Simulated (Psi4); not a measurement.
# Si2H6O2 (SMILES O[SiH2][SiH2]O) at SVWN5/6-31G(d) (spherical functions)

Aim: the vertical ionisation energy of Si2H6O2 at SVWN5/6-31G* (spherical functions), from 2 runs. 

Program for the calculation: Psi4 1.11.

2 further runs of the same task are left out: 2 set aside as unsound or not needed.

### 1 The molecule

Si2H6O2: 10 atoms, total charge 0, spin state singlet. As SMILES, `O[SiH2][SiH2]O`. Geometry: relaxed at PBE0-D4/def2-TZVP. This is one conformer, not always the lowest.

Bond lengths: O1–Si2 1.656 Å, Si2–Si3 2.357 Å, Si3–O4 1.656 Å, O1–H5 0.958 Å, Si2–H6 1.487 Å, Si2–H7 1.494 Å, Si3–H8 1.493 Å, Si3–H9 1.487 Å, O4–H10 0.958 Å. Some angles: O1–Si2–Si3 112.1°, Si2–Si3–O4 112.1°, O1–Si2–H6 105.4°, O1–Si2–H7 111.3°, Si3–Si2–H6 110.5°, Si3–Si2–H7 109.5°, Si2–O1–H5 117.4°, Si2–Si3–H8 109.5°, Si2–Si3–H9 110.5°, O4–Si3–H8 111.3°.

### 2 Energy and forces at SVWN5/6-31G(d) (spherical functions)

calc.py

```python
import psi4

psi4.set_memory('1600 MB')
psi4.set_num_threads(1)
psi4.core.set_output_file('run.log', False)

molecule = psi4.geometry("""
O     -1.023300     1.887700     1.029000
Si     0.114300     0.686000     0.959700
Si    -0.148600    -0.673600    -0.947700
O      0.987200    -1.877000    -1.014900
H     -1.013300     2.545500     0.332800
H     -0.079100    -0.112900     2.199100
H      1.498300     1.246700     0.986300
H     -1.533500    -1.232000    -0.975500
H      0.047500     0.124300    -2.187300
H      0.975700    -2.534100    -0.318000
symmetry c1
no_reorient
no_com
""")

options = {'basis': '6-31G*', 'puream': True, 'e_convergence': 1e-09, 'd_convergence': 1e-08, 'scf_type': 'pk', 'dft_radial_points': 99, 'dft_spherical_points': 590}
psi4.set_options(options)

energy_value, wavefunction = psi4.gradient('scf', dft_functional={"name": "SVWN5", "x_functionals": {"LDA_X": {}}, "c_functionals": {"LDA_C_VWN": {}}}, return_wfn=True)
psi4.oeprop(wavefunction, 'MAYER_INDICES', 'MULLIKEN_CHARGES', 'WIBERG_LOWDIN_INDICES')
print('gradient / Eh bohr^-1')
print(energy_value.np.round(6))
print(f'energy = {wavefunction.energy():.10f} Eh')
```

On the command line:

```console
python calc.py
```

run.log:

```text
[...]
  Running in c1 symmetry.
[...]
  Nuclear repulsion =  221.901739804016700
[...]
  Multiplicity = 1
[...]
  Nalpha       = 25
  Nbeta        = 25
[...]
    Number of basis functions: 76
[...]
   @RKS iter   1:  -729.21938225692270   -8.26290e-02   1.27294e-02 ADIIS/DIIS
[...]
   @RKS iter  11:  -729.60724682503565   -6.36646e-12   9.07038e-09 DIIS
[...]
    Orbital Energies [Eh]
    ---------------------
    Doubly Occupied:
       1A    -65.109394     2A    -65.109360     3A    -18.614126
       4A    -18.614106     5A     -5.023916     6A     -5.023880
       7A     -3.466273     8A     -3.466200     9A     -3.463842
      10A     -3.463815    11A     -3.463482    12A     -3.463086
      13A     -0.912120    14A     -0.911517    15A     -0.527884
      16A     -0.505270    17A     -0.429556    18A     -0.397122
      19A     -0.342658    20A     -0.326921    21A     -0.319845
      22A     -0.307476    23A     -0.273543    24A     -0.270691
      25A     -0.219705
[...]
  @RKS Final Energy:  -729.60724682503565
   => Energetics <=
    Nuclear Repulsion Energy =            221.9017398040166995
    One-Electron Energy =               -1455.6126654569011407
    Two-Electron Energy =                 561.9540198781858180
    DFT Exchange-Correlation Energy =     -57.8503410503369864
    Empirical Dispersion Energy =           0.0000000000000000
    VV10 Nonlocal Energy =                  0.0000000000000000
    Total Energy =                       -729.6072468250356451
[...]
 Multipole Moments:
 ------------------------------------------------------------------------------------
     Multipole            Electronic (a.u.)      Nuclear  (a.u.)        Total (a.u.)
 ------------------------------------------------------------------------------------
 L = 1.  Multiply by 2.5417464519 to convert [e a0] to [Debye]
 Dipole X            :          1.6498042           -1.6504868           -0.0006826
 Dipole Y            :         -0.5601227            0.5606817            0.0005590
 Dipole Z            :         -0.6013728            0.6013109           -0.0000620
 Magnitude           :                                                    0.0008844
[...]
  -Total Gradient:
     Atom            X                  Y                   Z
    ------   -----------------  -----------------  -----------------
       1        0.006682811500     0.006670038304    -0.014367525529
       2        0.000082513608     0.004364909517     0.009328669401
       3       -0.000045313592    -0.004415792772    -0.009333066992
       4       -0.006738395070    -0.006575455795     0.014338637887
       5       -0.000643040050    -0.011345455518     0.012888967999
       6        0.000752005012     0.002598461755    -0.004242175192
       7       -0.006049189419    -0.001049569395    -0.000459483214
       8        0.006050435077     0.001047091689     0.000465464548
       9       -0.000758666726    -0.002594169538     0.004245623368
      10        0.000667753028     0.011299968940    -0.012865441804
[...]
  Mulliken Charges: (a.u.)
   Center  Symbol    Alpha    Beta     Spin     Total
       1     O     4.32594  4.32594  0.00000 -0.65188
       2    SI     6.85949  6.85949  0.00000  0.28102
       3    SI     6.85945  6.85945  0.00000  0.28110
       4     O     4.32592  4.32592  0.00000 -0.65184
       5     H     0.28189  0.28189  0.00000  0.43622
       6     H     0.51360  0.51360  0.00000 -0.02720
       7     H     0.51911  0.51911  0.00000 -0.03822
       8     H     0.51911  0.51911  0.00000 -0.03823
       9     H     0.51359  0.51359  0.00000 -0.02719
      10     H     0.28189  0.28189  0.00000  0.43622
[...]
```

Standard output:

```text
gradient / Eh bohr^-1
[[ 6.6830e-03  6.6700e-03 -1.4368e-02]
 [ 8.3000e-05  4.3650e-03  9.3290e-03]
 [-4.5000e-05 -4.4160e-03 -9.3330e-03]
 [-6.7380e-03 -6.5750e-03  1.4339e-02]
 [-6.4300e-04 -1.1345e-02  1.2889e-02]
 [ 7.5200e-04  2.5980e-03 -4.2420e-03]
 [-6.0490e-03 -1.0500e-03 -4.5900e-04]
 [ 6.0500e-03  1.0470e-03  4.6500e-04]
 [-7.5900e-04 -2.5940e-03  4.2460e-03]
 [ 6.6800e-04  1.1300e-02 -1.2865e-02]]
energy = -729.6072468250 Eh
```

It took 13 s on 1 thread of AMD EPYC 9R45 (Zen 5), shared host; peak memory 0.55 GiB.

### 3 The doublet cation at the same level

input.inp

```
memory 1600 mb

molecule system {
  1 2
  O     -1.023300     1.887700     1.029000
  Si     0.114300     0.686000     0.959700
  Si    -0.148600    -0.673600    -0.947700
  O      0.987200    -1.877000    -1.014900
  H     -1.013300     2.545500     0.332800
  H     -0.079100    -0.112900     2.199100
  H      1.498300     1.246700     0.986300
  H     -1.533500    -1.232000    -0.975500
  H      0.047500     0.124300    -2.187300
  H      0.975700    -2.534100    -0.318000
  units angstrom
  symmetry c1
}

set basis 6-31G*
set reference uks
set puream true
set e_convergence 1e-09
set d_convergence 1e-08
set scf_type pk
set dft_radial_points 99
set dft_spherical_points 590
set maxiter 100

E, wfn = gradient('scf', dft_functional={"name": "SVWN5", "x_functionals": {"LDA_X": {}}, "c_functionals": {"LDA_C_VWN": {}}}, return_wfn=True)
oeprop(wfn, 'WIBERG_LOWDIN_INDICES', 'DIPOLE', 'LOWDIN_CHARGES', title='SCF')
print_variables()
```

On the command line:

```console
psi4 -n 1 input.inp input.out
```

input.out:

```text
[...]
  Running in c1 symmetry.
[...]
  Nuclear repulsion =  221.901739804016700
[...]
  Multiplicity = 2
[...]
  Nalpha       = 25
  Nbeta        = 24
[...]
    Number of basis functions: 76
[...]
   @UKS iter   1:  -728.96463697836032    1.72116e-01   1.16791e-02 ADIIS/DIIS
[...]
   @UKS iter  13:  -729.27549703436364   -1.22782e-11   2.96926e-09 DIIS
[...]
   @S^2 Observed:                7.510757018E-01
[...]
    Orbital Energies [Eh]
    ---------------------
    Alpha Occupied:
       1A    -65.345983     2A    -65.345947     3A    -18.856922
       4A    -18.856917     5A     -5.261555     6A     -5.261508
       7A     -3.704962     8A     -3.704519     9A     -3.702384
      10A     -3.702325    11A     -3.699293    12A     -3.699281
      13A     -1.145447    14A     -1.144774    15A     -0.759352
      16A     -0.728484    17A     -0.661572    18A     -0.618966
      19A     -0.564355    20A     -0.555800    21A     -0.547265
      22A     -0.538470    23A     -0.497388    24A     -0.490698
      25A     -0.465715
    Alpha Virtual:
[...]
  @UKS Final Energy:  -729.27549703436364
   => Energetics <=
    Nuclear Repulsion Energy =            221.9017398040166995
    One-Electron Energy =               -1444.1266776704228505
    Two-Electron Energy =                 550.4466818460832656
    DFT Exchange-Correlation Energy =     -57.4972410140406893
    Empirical Dispersion Energy =           0.0000000000000000
    VV10 Nonlocal Energy =                  0.0000000000000000
    Total Energy =                       -729.2754970343636387
[...]
  -Total Gradient:
     Atom            X                  Y                   Z
    ------   -----------------  -----------------  -----------------
       1       -0.001610695686     0.029805098076    -0.004678945925
       2       -0.001425620916    -0.020632799810    -0.037173521063
       3        0.001447087176     0.020607969653     0.037167884820
       4        0.001534693639    -0.029734342951     0.004663587335
       5        0.000859520871    -0.024251904199     0.015200076766
       6        0.004546545953     0.007131989999     0.002040336799
       7       -0.005421047947    -0.000059750171     0.011457046367
       8        0.005435024821     0.000051168008    -0.011451880285
       9       -0.004550435595    -0.007126875585    -0.002040131167
      10       -0.000814139798     0.024209502986    -0.015184775230
[...]
 Multipole Moments:
 ------------------------------------------------------------------------------------
     Multipole            Electronic (a.u.)      Nuclear  (a.u.)        Total (a.u.)
 ------------------------------------------------------------------------------------
 L = 1.  Multiply by 2.5417464519 to convert [e a0] to [Debye]
 Dipole X            :         -0.0010277            0.0004157           -0.0006120
 Dipole Y            :         -0.0008118            0.0018975            0.0010857
 Dipole Z            :          0.0005574           -0.0007918           -0.0002345
 Magnitude           :                                                    0.0012682
[...]
```

Wall time 21 s (1 thread of AMD EPYC 9R45 (Zen 5), shared host); peak memory 0.55 GiB.

### 4 Results

At SVWN5/6-31G* (spherical functions):

```
                                          quantity          value
                     singlet Si2H6O2: total energy  -729.60725 Eh
                    singlet Si2H6O2: dipole moment         0.00 D
                      singlet Si2H6O2: HOMO energy       -5.98 eV
                      singlet Si2H6O2: LUMO energy       -1.65 eV
                    singlet Si2H6O2: HOMO–LUMO gap        4.33 eV
         singlet Si2H6O2: largest force on an atom     0.884 eV/Å
                      doublet cation: total energy  -729.27550 Eh
doublet cation: HOMO energy (highest over α and β)      -12.67 eV
 doublet cation: LUMO energy (lowest over α and β)      -12.07 eV
                              doublet cation: ⟨S²⟩          0.751
          doublet cation: largest force on an atom     2.187 eV/Å
vertical ionisation energy (to the doublet cation)       9.027 eV
```

Removing an electron at fixed nuclei costs 9.03 eV (208 kcal/mol). The largest force (singlet Si2H6O2) is 0.88 eV/Å: the shape isn't a stationary point for this species at this level. The negative HOMO energy of the first species, 5.98 eV, lies 3.05 eV below that difference.
